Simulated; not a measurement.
# TlOs: one candidate structure, part 2 of 2

Aim: relax TlOs from this start, NaTl (B32) type (Fd-3m, No. 227), and see where it ends.

DFT PBE, scalar-relativistic, plane waves, PAW. The steps go on from the part before.

### 4 Relaxing cell and atoms

File input.yaml:

```yaml
crystal:
  lattice:
    - [0.0, 3.3609438715, 3.3609438715]
    - [3.3609438715, 0.0, 3.3609438715]
    - [3.3609438715, 3.3609438715, 0.0]
  atoms:
    - { symbol: Tl, position: [0.0, 0.0, 0.0] }
    - { symbol: Tl, position: [0.25, 0.25, 0.25] }
    - { symbol: Os, position: [0.5, 0.5, 0.5] }
    - { symbol: Os, position: [0.75, 0.75, 0.75] }
basis:
  ecutwfc: 420
kpoints:
  mp_grid: { grid: [12, 12, 12] }
hamiltonian:
  xc: pbe
scf:
  occupations: { method: gaussian, width: 0.1 }
output:
  forces: true
  stress: true
  eigenvalues: true
relax:
  adjacent_minimum: "off"
  f_tol: 0.01
  max_steps: 80
  cell: { stress_tol: 0.05 }
```

On the command line:

```sh
$ dft run input.yaml --threads 1 --pin off --max-ram 2560MiB --backend cpu --events-out ev --progress --plain --runs-dir out
```

What it wrote, cut to the lines that bear on the results:

```text
Warning: RAYON_NUM_THREADS=1 ignored (pool sized by the plan → 1); use --threads N
[...]
Pseudopotentials: kind: paw
Pseudopotential: Tl, paw, valence charge 13, recommended cutoff 420 eV (normal), Tl.paw
Pseudopotential: Os, paw, valence charge 16, recommended cutoff 420 eV (normal), Os.paw
Functional definition: PBE
[...]
Crystal: 4 atoms, lattice volume = 75.930 Å³
Basis set: ecut = 420 eV, 1459 PW (Γ), exchange–correlation on 64×64×64 points (8 copies of the dense FFT grid, shifted against one another)
Bands: 35, of which v1, the nominal top of the filled ones, is band 29 counted from 1 (28 counted from 0)
Symmetry: 48 space group operations
Space group: Fd-3m (ITA 227), of the structure as read, at distance tolerance 4.2e-5 Å
k-points: 72 of 1728
[...]
SCF iter   1: F=—  HF=-45651.870461 eV  |F-HF|=—  |Δ(HF+E_count)|=         —  Δρ=2.27e-3  dr2=3.71e-3  ethr=1.77e-3  ⟨swp⟩=5.7  Hψ=9311  notcnv=0
[...]
  atom   4  Os    -0.00000000     0.00000000     0.00000000
[...]
--- Stress (GPa, compression-positive) ---
       -0.001942       0.000000       0.000000
        0.000000      -0.001942      -0.000000
        0.000000      -0.000000      -0.001942
  P = ⅓ Tr σ = -0.0019 GPa (-0.019 kbar)
--- Band table (eV; the first three rows and the last of 72) ---
[...]
--- Relaxed structure (3 steps of the walk, 2 accepted, 1 SCFs on fresh bases) ---
  F+E_penalty+E_count = -45651.87269334 eV   max|allowed force component| = 1.272e-16 eV/Å   (the final SCF, on the basis selected at the relaxed cell)
  cell:  # Å, volume = 75.7747 Å³
    - [5.48349607446381e-35, 3.358650223305407, 3.358650223305407]
    - [3.358650223305407, -5.573063160979552e-36, 3.358650223305407]
    - [3.358650223305407, 3.358650223305407, -9.553822561679232e-36]
  atoms:
    - { symbol: Tl, position: [1.2535085126151828e-35, 4.775270524248312e-36, -2.1488717359117417e-35] }
    - { symbol: Tl, position: [0.25, 0.25, 0.25] }
    - { symbol: Os, position: [0.5, 0.5, 0.5] }
    - { symbol: Os, position: [0.75, 0.75, 0.75] }
```

Run time: 70 s. Hardware: 1 thread of Intel Xeon Platinum 8259CL at 2.50GHz (Skylake/Cascade Lake), shared host; peak memory 0.51 GiB.

The steps of the relaxation:

```csv
step,energy from step 1 (eV/cell),largest force component (eV/Å),pressure (GPa),volume (Å³)
1,0.0000,0.0000,-0.29,75.93
2,0.0003,0.0000,0.65,75.43
3,-0.0002,0.0000,0.00,75.77
4,-0.0001,0.0000,0.00,75.77
```

Step 1 is the start. Step 4 repeats the geometry before it on a plane-wave basis chosen anew for that cell, so its energy need not be comparable with the rows above. Step 2 was tried and not accepted.

Lengths and angles in the start's conventional setting:

|  | before | after | change |
| --- | --- | --- | --- |
| a (Å) | 6.722 | 6.717 | -0.1 % |
| b (Å) | 6.722 | 6.717 | -0.1 % |
| c (Å) | 6.722 | 6.717 | -0.1 % |
| volume (Å³/atom) | 18.98 | 18.94 | -0.2 % |
| shortest distance (Å) | 2.911 | 2.909 | -0.1 % |
| space group (0.01 Å) | Fd-3m | Fd-3m | same |

Forces and stress were held to the start's 48 operations: a distortion of lower symmetry was not tested.

### 5 Variant: pseudopotentials.kind paw, pseudopotentials.source jth, preconditioner kerker

File input.yaml:

```yaml
crystal:
  lattice:
    - [0.0, 3.3586502233, 3.3586502233]
    - [3.3586502233, 0.0, 3.3586502233]
    - [3.3586502233, 3.3586502233, 0.0]
  atoms:
    - { symbol: Tl, position: [0.0, 0.0, 0.0] }
    - { symbol: Tl, position: [0.25, 0.25, 0.25] }
    - { symbol: Os, position: [0.5, 0.5, 0.5] }
    - { symbol: Os, position: [0.75, 0.75, 0.75] }
basis:
  ecutwfc: 420
kpoints:
  mp_grid: { grid: [12, 12, 12] }
hamiltonian:
  xc: pbe
  pseudopotentials: { kind: paw, source: jth }
scf:
  occupations: { method: gaussian, width: 0.1 }
  mixing: { preconditioner: kerker }
output:
  forces: true
  eigenvalues: true
  stress: true
```

On the command line:

```sh
$ dft run input.yaml --threads 1 --pin off --max-ram 2560MiB --backend cpu --events-out ev --progress --plain --runs-dir out
```

What it wrote, cut to the lines that bear on the results:

```text
Warning: basis.ecutwfc = 420 eV is below the records' recommended 1800 eV, and the density's cutoff is lower with it unless basis.ecutrho_ratio is high enough to keep the records' density cutoff: compare with a run at a higher cutoff
Warning: <dir> the checks of this Tl dataset prove no rule for summing its radial tables, as where they were carried onto another mesh than they were made on, and Gregory's rule is taken, under which a leading mesh point left out moves its sums only by what lay on the interval it spanned. [...]
Warning: <dir> the checks of this Os dataset prove no rule for summing its radial tables, as where they were carried onto another mesh than they were made on, and Gregory's rule is taken, under which a leading mesh point left out moves its sums only by what lay on the interval it spanned. [...]
Warning: RAYON_NUM_THREADS=1 ignored (pool sized by the plan → 1); use --threads N
[...]
[... 1 set-up line as earlier in the session ...]
Pseudopotential: Tl, paw, valence charge 13, recommended cutoff 1800 eV (normal), Tl.paw
Pseudopotential: Os, paw, valence charge 8, recommended cutoff 600 eV (normal), Os.paw
[... 1 set-up line as earlier in the session ...]
[...]
Crystal: 4 atoms, lattice volume = 75.775 Å³
Basis set: ecut = 420 eV, 1459 PW (Γ), exchange–correlation on 64×64×64 points (8 copies of the dense FFT grid, shifted against one another)
Bands: 26, of which v1, the nominal top of the filled ones, is band 21 counted from 1 (20 counted from 0)
[... 2 set-up lines as earlier in the session ...]
k-points: 72 of 1728
[...]
SCF iter   1: F=—  HF=-41751.577246 eV  |F-HF|=—  |Δ(HF+E_count)|=         —  Δρ=9.40e-2  dr2=1.09e1  ethr=3.10e-3  ⟨swp⟩=8.3  Hψ=12624  notcnv=0
[...]
SCF iter   9: F=-41749.204808 eV  HF=-41749.204808 eV  |F-HF|=3.67e-8  |Δ(HF+E_count)|=   3.70e-8  Δρ=5.44e-6  dr2=4.37e-8  ethr=2.38e-10  ⟨swp⟩=8.4  Hψ=10372  notcnv=0
[...]
SCF converged after 9 iterations
Free energy (F): -41749.204808 eV
[...]
E sigma→0 (E₀):  -41749.190219 eV
Entropy (-TS):   -0.029178 eV (-7.295 meV/atom)
Fermi energy:    14.497655 eV
[...]
--- Forces (eV/Å), atoms counted from 1 ---
  atom   1  Tl    -0.00000000     0.00000000     0.00000000
  atom   2  Tl    -0.00000000     0.00000000     0.00000000
  atom   3  Os     0.00000000    -0.00000000     0.00000000
  atom   4  Os     0.00000000    -0.00000000    -0.00000000
[...]
--- Stress (GPa, compression-positive) ---
       -0.168369      -0.000000       0.000000
       -0.000000      -0.168369      -0.000000
        0.000000      -0.000000      -0.168369
  P = ⅓ Tr σ = -0.1684 GPa (-1.684 kbar)
--- Band table (eV; the first three rows and the last of 72) ---
[... band rows left out ...]
[...]
```

It took 10 s on 1 thread of Intel Xeon Platinum 8259CL at 2.50GHz (Skylake/Cascade Lake), shared host; peak memory 0.41 GiB.

| run | ending | energy change | pressure (GPa) | gap (eV) | force (eV/Å) | cycles | time |
| --- | --- | --- | --- | --- | --- | --- | --- |
| step 4 | converged | - | 0.0 | 0.00 | 0.00 | - | 70 s |
| variant | converged | not comparable | -0.2 | 0.00 | 0.00 | 9 | 10 s |

A change of potentials puts the total energy on another scale; pressure, gap, moments and forces, where computed, barely move. The cutoff is far under what these potentials recommend, so these values carry a basis error that can be large.

### 6 Results

This closing draws on all 2 parts. Changes of volume or cell count from the first structure of part 1.

Formation energies count from the elements, computed with the same settings in runs not shown here.

| quantity | value |
| --- | --- |
| cell (conventional) | a = 6.717 Å, b = 6.717 Å, c = 6.717 Å, α = 90.00°, β = 90.00°, γ = 90.00° |
| space group | Fd-3m (No. 227) |
| volume | 18.94 Å³/atom |
| gap on the mesh | none (metal) |
| formation energy from the elements | +1.385 eV/atom |

**Reading.** The space group stayed Fd-3m, and from the first guess the volume went from 22.79 to 18.94 Å³/atom. The formation energy of +1.38 eV/atom is positive, so the elements lie lower than this structure; another structure of the compound can lie lower. The runs treat Os, Tl without spin-orbit coupling.
